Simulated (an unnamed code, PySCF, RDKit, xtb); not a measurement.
# CH11BO2Si3: ranking a sample of isomers, part 3 of 4

Which of a sample of isomers of CH11BO2Si3 is the most stable in the gas at 298.15 K, and what are its properties? The sample is small against all isomers, and the most stable one of this formula need not be in it.

xtb, the unnamed code and PySCF; isolated molecules.

**6. The relaxed candidates**

| label | spin | r2SCAN-D4/def2-SVP (kcal/mol) | r2SCAN-D4/def2-SVP, relaxed (kcal/mol) | time |
| --- | --- | --- | --- | --- |
| c522a | singlet | 0.0 | 0.0 | 2.8 min |
| c424a | singlet | 38.8 | 38.1 | 32 s |

c522a: Some bond lengths: C1–B2 1.537 Å, C1–Si5 1.894 Å, O3–Si5 1.660 Å, O3–Si6 1.655 Å, O4–Si6 1.647 Å, O4–Si7 1.658 Å, B2–H8 1.213 Å, B2–H9 1.210 Å, C1–H10 1.104 Å, C1–H11 1.105 Å, Si5–H12 1.493 Å, Si5–H13 1.489 Å, Si6–H14 1.483 Å, Si6–H15 1.491 Å, Si7–H16 1.494 Å, Si7–H17 1.491 Å. Some angles: B2–C1–Si5 107.5°, C1–Si5–O3 110.7°, Si5–O3–Si6 146.7°, O3–Si6–O4 110.4°, Si6–O4–Si7 151.0°, C1–B2–H8 120.6°, C1–B2–H9 121.3°, B2–C1–H10 114.8°, B2–C1–H11 115.0°, Si5–C1–H10 103.6°.

c424a: Some bond lengths: C1–O3 1.424 Å, B2–O3 1.350 Å, B2–Si5 2.026 Å, O4–Si5 1.673 Å, O4–Si6 1.664 Å, Si6–Si7 2.360 Å, C1–H8 1.100 Å, C1–H9 1.102 Å, C1–H10 1.100 Å, B2–H11 1.218 Å, Si5–H12 1.498 Å, Si5–H13 1.499 Å, Si6–H14 1.494 Å, Si6–H15 1.498 Å, Si7–H16 1.497 Å, Si7–H17 1.497 Å. Some angles: C1–O3–B2 123.8°, O3–B2–Si5 115.0°, B2–Si5–O4 109.7°, Si5–O4–Si6 141.0°, O4–Si6–Si7 110.9°, O3–C1–H8 108.7°, O3–C1–H9 110.9°, O3–C1–H10 108.6°, O3–B2–H11 119.2°, Si5–B2–H11 125.9°.

**7. Are they minima? Harmonic frequencies**

The lowest few in one piece go on as finalists. In this search the thermal terms come from GFN2-xTB at its own nearest minimum. The first, c522a:

Contents of start.xyz:

```xyz
18
c522a
C     -2.106510    -1.984817     0.738847
B     -2.170356    -0.538038     0.223800
O      0.192329    -1.318313     2.424452
O      1.779237    -0.297473     0.478151
Si    -1.347316    -1.937511     2.473305
Si     1.159213    -0.049408     1.983744
Si     1.720053    -1.016122    -1.014740
H     -1.206346    -0.028838    -0.307031
H     -3.146608     0.151868     0.408631
H     -1.426797    -2.647604     0.175381
H     -3.086842    -2.470709     0.889809
H     -2.195085    -1.116281     3.387476
H     -1.267246    -3.331019     2.992118
H      2.288265     0.023002     2.943190
H      0.356276     1.206352     1.984639
H      0.847844    -2.228966    -0.976948
H      1.188641    -0.058594    -2.026126
H      3.099827    -1.424346    -1.402939
```

Started as:

```sh
$ xtb start.xyz --gfn 2 --ohess tight
```

Standard output, cut to the lines that bear on the results:

```text
[...]
         ::                     SUMMARY                     ::
         :::::::::::::::::::::::::::::::::::::::::::::::::::::
         :: total energy             -22.525337041761 Eh    ::
         :: gradient norm              0.000205581804 Eh/a0 ::
         :: HOMO-LUMO gap              4.336224886031 eV    ::
         ::.................................................::
         :: SCC energy               -22.731178637890 Eh    ::
         :: -> isotropic ES            0.105697432950 Eh    ::
         :: -> anisotropic ES          0.001504361034 Eh    ::
         :: -> anisotropic XC         -0.000649597823 Eh    ::
         :: -> dispersion             -0.015666682664 Eh    ::
         :: repulsion energy           0.205841596129 Eh    ::
         :: add. restraining           0.000000000000 Eh    ::
         :: total charge               0.000000000000 e     ::
         :::::::::::::::::::::::::::::::::::::::::::::::::::::
[...]
          | TOTAL ENERGY              -22.525337041767 Eh   |
          | TOTAL ENTHALPY            -22.397960593574 Eh   |
          | TOTAL FREE ENERGY         -22.450927810804 Eh   |
          | GRADIENT NORM               0.000205612969 Eh/α |
[...]
```

**8. Thermal terms of the finalists**

As xtb prints them, at 298.15 K, with its own treatment of low modes:

```csv
label,SMILES,spin,lowest mode (cm⁻¹),zero-point (kcal/mol),G − E (kcal/mol)
c522a,BC[SiH2]O[SiH2]O[SiH3],singlet,43,71.3,46.7
c424a,COB[SiH2]O[SiH2][SiH3],singlet,33,72.2,48.0
```

**9. The final energy**

Single points at CCSD(T)/def2-SVP + MP2/def2-TZVPP - MP2/def2-SVP on the refined geometries decide the order.

c522a, CCSD(T)/def2-SVP:

Contents of input.yaml:

```yaml
crystal:
  periodic: [false, false, false]
  atoms:
    - {symbol: C, position_ang: [-2.106510, -1.984817, 0.738847]}
    - {symbol: B, position_ang: [-2.170356, -0.538038, 0.223800]}
    - {symbol: O, position_ang: [0.192329, -1.318313, 2.424452]}
    - {symbol: O, position_ang: [1.779237, -0.297473, 0.478151]}
    - {symbol: Si, position_ang: [-1.347316, -1.937511, 2.473305]}
    - {symbol: Si, position_ang: [1.159213, -0.049408, 1.983744]}
    - {symbol: Si, position_ang: [1.720053, -1.016122, -1.014740]}
    - {symbol: H, position_ang: [-1.206346, -0.028838, -0.307031]}
    - {symbol: H, position_ang: [-3.146608, 0.151868, 0.408631]}
    - {symbol: H, position_ang: [-1.426797, -2.647604, 0.175381]}
    - {symbol: H, position_ang: [-3.086842, -2.470709, 0.889809]}
    - {symbol: H, position_ang: [-2.195085, -1.116281, 3.387476]}
    - {symbol: H, position_ang: [-1.267246, -3.331019, 2.992118]}
    - {symbol: H, position_ang: [2.288265, 0.023002, 2.943190]}
    - {symbol: H, position_ang: [0.356276, 1.206352, 1.984639]}
    - {symbol: H, position_ang: [0.847844, -2.228966, -0.976948]}
    - {symbol: H, position_ang: [1.188641, -0.058594, -2.026126]}
    - {symbol: H, position_ang: [3.099827, -1.424346, -1.402939]}
basis:
  gaussian:
    orbitals: def2-SVP
correlation:
  method: ccsd_t
  frozen_orbitals: {Si: 5, O: 1, B: 1, C: 1, H: 0}
```

Started as:

```sh
$ dft run input.yaml --threads 4 --pin off --max-ram 7830MiB --events-out events.jsonl --progress --plain --runs-dir runs
```

Standard output, cut to the lines that bear on the results:

```text
Warning: RAYON_NUM_THREADS=4 ignored (pool sized by the plan → 4); use --threads N
Functional definition: HF
  name "HF"
[...]
1605 factors; integrals over basis functions are off by at most 1.3e-3 eV
[...]
mean field -29530.17245177 eV, -1085.2138213326 hartree, gradient 3.7e-6 eV, S^2 0.000000; 0 other end points of the search recorded, 0 dependent functions left out
19 core orbitals not correlated: weight in the atoms' cores, before any rotation towards them, 1.000 or more for the frozen orbitals, at most 0.000 for the correlated occupied ones
reference -29530.17245177 eV, -1085.2138213326 hartree; 21, 21 occupied and 125, 125 virtual orbitals, 1605 factors
second order -24.03404937 eV of doubles, -0.00000000 eV of singles
cycle   1  -25.44740886 eV  change    -1.4e0 eV  update   1.2e-1
[...]
cycle   9  -26.38052579 eV  change   -3.3e-5 eV  update   3.7e-5
perturbative correction -0.64740806 eV, -0.0237918075 hartree
Total energy: -29557.20038561 eV, -1086.2070795813 hartree
```

Run time: 34 s. Hardware: 4 threads of Arm Neoverse V2, shared host; peak memory 1.6 GiB.

**10. c522a at MP2/def2-TZVPP**

Contents of input.yaml:

```yaml
crystal:
  periodic: [false, false, false]
  atoms:
    - symbol: C
      position_ang: [-2.106510, -1.984817, 0.738847]
    - symbol: B
      position_ang: [-2.170356, -0.538038, 0.223800]
    - symbol: O
      position_ang: [0.192329, -1.318313, 2.424452]
    - symbol: O
      position_ang: [1.779237, -0.297473, 0.478151]
    - symbol: Si
      position_ang: [-1.347316, -1.937511, 2.473305]
    - symbol: Si
      position_ang: [1.159213, -0.049408, 1.983744]
    - symbol: Si
      position_ang: [1.720053, -1.016122, -1.014740]
    - symbol: H
      position_ang: [-1.206346, -0.028838, -0.307031]
    - symbol: H
      position_ang: [-3.146608, 0.151868, 0.408631]
    - symbol: H
      position_ang: [-1.426797, -2.647604, 0.175381]
    - symbol: H
      position_ang: [-3.086842, -2.470709, 0.889809]
    - symbol: H
      position_ang: [-2.195085, -1.116281, 3.387476]
    - symbol: H
      position_ang: [-1.267246, -3.331019, 2.992118]
    - symbol: H
      position_ang: [2.288265, 0.023002, 2.943190]
    - symbol: H
      position_ang: [0.356276, 1.206352, 1.984639]
    - symbol: H
      position_ang: [0.847844, -2.228966, -0.976948]
    - symbol: H
      position_ang: [1.188641, -0.058594, -2.026126]
    - symbol: H
      position_ang: [3.099827, -1.424346, -1.402939]
basis:
  gaussian: {orbitals: def2-TZVPP}
correlation: {method: mp2, frozen_orbitals: {Si: 5, O: 1, B: 1, C: 1, H: 0}}
```

Started as:

```sh
$ dft run input.yaml --threads 4 --pin off --max-ram 7830MiB --events-out events.jsonl --progress --plain --runs-dir runs
```

Standard output, cut to the lines that bear on the results:

```text
Warning: RAYON_NUM_THREADS=4 ignored (pool sized by the plan → 4); use --threads N
Functional definition: HF
  name "HF"
[...]
2332 factors; integrals over basis functions are off by at most 1.0e-3 eV
[...]
mean field -29546.17751649 eV, -1085.8019966127 hartree, gradient 8.7e-6 eV, S^2 0.000000; 0 other end points of the search recorded, 0 dependent functions left out
19 core orbitals not correlated: weight in the atoms' cores, before any rotation towards them, 1.000 or more for the frozen orbitals, at most 0.000 for the correlated occupied ones
reference -29546.17751649 eV, -1085.8019966127 hartree; 21, 21 occupied and 364, 364 virtual orbitals, 2332 factors
second order -30.32517489 eV of doubles, -0.00000000 eV of singles
Total energy: -29576.50269138 eV, -1086.9164262348 hartree
```

Wall time 9.9 s (4 threads of Arm Neoverse V2, shared host); peak memory 1.7 GiB.

**11. c424a at CCSD(T)/def2-SVP**

Contents of input.yaml:

```yaml
crystal:
  periodic: [false, false, false]
  atoms:
    - {symbol: C, position_ang: [-1.286306, 0.811594, -0.424217]}
    - {symbol: B, position_ang: [-2.137019, -0.945152, 1.051562]}
    - {symbol: O, position_ang: [-1.115163, -0.245243, 0.514557]}
    - {symbol: O, position_ang: [0.056438, -2.288467, 2.655136]}
    - {symbol: Si, position_ang: [-1.589524, -2.380604, 2.372651]}
    - {symbol: Si, position_ang: [1.418360, -1.497075, 2.119247]}
    - {symbol: Si, position_ang: [1.641640, -1.698752, -0.221594]}
    - {symbol: H, position_ang: [-0.809523, 0.522485, -1.372619]}
    - {symbol: H, position_ang: [-2.355261, 1.020282, -0.590100]}
    - {symbol: H, position_ang: [-0.783351, 1.709606, -0.036302]}
    - {symbol: H, position_ang: [-3.279141, -0.673436, 0.725566]}
    - {symbol: H, position_ang: [-2.305564, -2.226701, 3.678878]}
    - {symbol: H, position_ang: [-1.924047, -3.748784, 1.859670]}
    - {symbol: H, position_ang: [2.591964, -2.120930, 2.801507]}
    - {symbol: H, position_ang: [1.385839, -0.050455, 2.506324]}
    - {symbol: H, position_ang: [1.637154, -0.361729, -0.895359]}
    - {symbol: H, position_ang: [0.507798, -2.505712, -0.774238]}
    - {symbol: H, position_ang: [2.917725, -2.385291, -0.600469]}
basis:
  gaussian:
    orbitals: def2-SVP
correlation:
  method: ccsd_t
  frozen_orbitals: {Si: 5, O: 1, B: 1, C: 1, H: 0}
```

Started as:

```sh
$ dft run input.yaml --threads 4 --pin off --max-ram 7830MiB --events-out events.jsonl --progress --plain --runs-dir runs
```

Standard output, cut to the lines that bear on the results:

```text
Warning: RAYON_NUM_THREADS=4 ignored (pool sized by the plan → 4); use --threads N
Functional definition: HF
  name "HF"
[...]
1610 factors; integrals over basis functions are off by at most 1.2e-3 eV
[...]
mean field -29528.10159257 eV, -1085.1377186609 hartree, gradient 1.1e-6 eV, S^2 0.000000; 0 other end points of the search recorded, 0 dependent functions left out
19 core orbitals not correlated: weight in the atoms' cores, before any rotation towards them, 1.000 or more for the frozen orbitals, at most 0.000 for the correlated occupied ones
reference -29528.10159257 eV, -1085.1377186609 hartree; 21, 21 occupied and 125, 125 virtual orbitals, 1610 factors
second order -24.18011911 eV of doubles, -0.00000000 eV of singles
cycle   1  -25.68181166 eV  change    -1.5e0 eV  update   1.4e-1
[...]
cycle  10  -26.70605808 eV  change    3.4e-6 eV  update   1.1e-5
perturbative correction -0.71088424 eV, -0.0261245141 hartree
Total energy: -29555.51853489 eV, -1086.1452727074 hartree
```

It took 35 s on 4 threads of Arm Neoverse V2, shared host; peak memory 1.6 GiB.

**12. Free energies and the winner**

Energies in kcal/mol from c522a; G adds the thermal terms to the CCSD(T)/def2-SVP + MP2/def2-TZVPP - MP2/def2-SVP energy. The columns left of the relaxed level are at the tight-binding geometries.

| label | SMILES | spin | GFN2-xTB | HF/STO-3G | r2SCAN-D4/def2-SVP | r2SCAN-D4/def2-SVP, relaxed | HF/def2-SVP | MP2/def2-SVP | CCSD(T)/def2-SVP + MP2/def2-TZVPP - MP2/def2-SVP | G | share at equilibrium | T1 |
| --- | --- | --- | --- | --- | --- | --- | --- | --- | --- | --- | --- | --- |
| c522a | BC[SiH2]O[SiH2]O[SiH3] | singlet | 0.0 | 0.0 | 0.0 | 0.0 | 0.0 | 0.0 | 0.0 | 0.0 | 100.0 % | 0.012 |
| c424a | COB[SiH2]O[SiH2][SiH3] | singlet | 57.9 | -0.8 | 38.8 | 38.1 | 47.8 | 44.4 | 50.4 | 51.7 | < 0.1 % | 0.014 |

Lowest found: c522a, `BC[SiH2]O[SiH2]O[SiH3]`, a singlet. Some bond lengths: C1–B2 1.537 Å, C1–Si5 1.894 Å, O3–Si5 1.660 Å, O3–Si6 1.655 Å, O4–Si6 1.647 Å, O4–Si7 1.658 Å, B2–H8 1.213 Å, B2–H9 1.210 Å, C1–H10 1.104 Å, C1–H11 1.105 Å, Si5–H12 1.493 Å, Si5–H13 1.489 Å, Si6–H14 1.483 Å, Si6–H15 1.491 Å, Si7–H16 1.494 Å, Si7–H17 1.491 Å. Some angles: B2–C1–Si5 107.5°, C1–Si5–O3 110.7°, Si5–O3–Si6 146.7°, O3–Si6–O4 110.4°, Si6–O4–Si7 151.0°, C1–B2–H8 120.6°, C1–B2–H9 121.3°, B2–C1–H10 114.8°, B2–C1–H11 115.0°, Si5–C1–H10 103.6°.

```xyz
18

C    -2.1065   -1.9848    0.7388
B    -2.1704   -0.5380    0.2238
O     0.1923   -1.3183    2.4245
O     1.7792   -0.2975    0.4782
Si   -1.3473   -1.9375    2.4733
Si    1.1592   -0.0494    1.9837
Si    1.7201   -1.0161   -1.0147
H    -1.2063   -0.0288   -0.3070
H    -3.1466    0.1519    0.4086
H    -1.4268   -2.6476    0.1754
H    -3.0868   -2.4707    0.8898
H    -2.1951   -1.1163    3.3875
H    -1.2672   -3.3310    2.9921
H     2.2883    0.0230    2.9432
H     0.3563    1.2064    1.9846
H     0.8478   -2.2290   -0.9769
H     1.1886   -0.0586   -2.0261
H     3.0998   -1.4243   -1.4029
```

**13. Density, orbitals and dipole (PBE0/def2-SVPD)**

Contents of input.yaml:

```yaml
crystal:
  periodic: [false, false, false]
  atoms:
    - symbol: C
      position_ang: [-2.106510, -1.984817, 0.738847]
    - symbol: B
      position_ang: [-2.170356, -0.538038, 0.223800]
    - symbol: O
      position_ang: [0.192329, -1.318313, 2.424452]
    - symbol: O
      position_ang: [1.779237, -0.297473, 0.478151]
    - symbol: Si
      position_ang: [-1.347316, -1.937511, 2.473305]
    - symbol: Si
      position_ang: [1.159213, -0.049408, 1.983744]
    - symbol: Si
      position_ang: [1.720053, -1.016122, -1.014740]
    - symbol: H
      position_ang: [-1.206346, -0.028838, -0.307031]
    - symbol: H
      position_ang: [-3.146608, 0.151868, 0.408631]
    - symbol: H
      position_ang: [-1.426797, -2.647604, 0.175381]
    - symbol: H
      position_ang: [-3.086842, -2.470709, 0.889809]
    - symbol: H
      position_ang: [-2.195085, -1.116281, 3.387476]
    - symbol: H
      position_ang: [-1.267246, -3.331019, 2.992118]
    - symbol: H
      position_ang: [2.288265, 0.023002, 2.943190]
    - symbol: H
      position_ang: [0.356276, 1.206352, 1.984639]
    - symbol: H
      position_ang: [0.847844, -2.228966, -0.976948]
    - symbol: H
      position_ang: [1.188641, -0.058594, -2.026126]
    - symbol: H
      position_ang: [3.099827, -1.424346, -1.402939]
basis:
  gaussian:
    orbitals: def2-SVPD
output: {forces: true, orbitals: {seedname: orbitals}}
hamiltonian:
  xc: {name: PBE0}
```

Started as:

```sh
$ dft run input.yaml --threads 4 --pin off --max-ram 7830MiB --events-out events.jsonl --progress --plain --runs-dir runs
```

Standard output, cut to the lines that bear on the results:

```text
Warning: RAYON_NUM_THREADS=4 ignored (pool sized by the plan → 4); use --threads N
Functional definition: PBE0
  name "PBE0"
[...]
2137 factors; their error is unknown
[...]
mean field -29595.05950568 eV, -1087.5983765818 hartree, gradient 3.3e-5 eV, S^2 0.000000; 0 other end points of the search recorded, 0 dependent functions left out
[...]
reference -29595.05955723 eV, -1087.5983784764 hartree; 40, 40 occupied and 206, 206 virtual orbitals, 2137 factors
[...]
Atom 13 at     2.288265     0.023002     2.943190 Å, force     0.021278    -0.022907     0.001357 eV/Å
Atom 14 at     0.356276     1.206352     1.984639 Å, force     0.001976    -0.015682    -0.021993 eV/Å
Atom 15 at     0.847844    -2.228966    -0.976948 Å, force     0.002405     0.026619     0.018282 eV/Å
Atom 16 at     1.188641    -0.058594    -2.026126 Å, force    -0.007706     0.027021     0.027476 eV/Å
Atom 17 at     3.099827    -1.424346    -1.402939 Å, force     0.016669     0.017712     0.027689 eV/Å
Dipole moment:    -0.147127    -0.174150    -0.035062 e Å
```

It took 7.8 s on 4 threads of Arm Neoverse V2, shared host; peak memory 1 GiB.

[end of part 3 of 4]
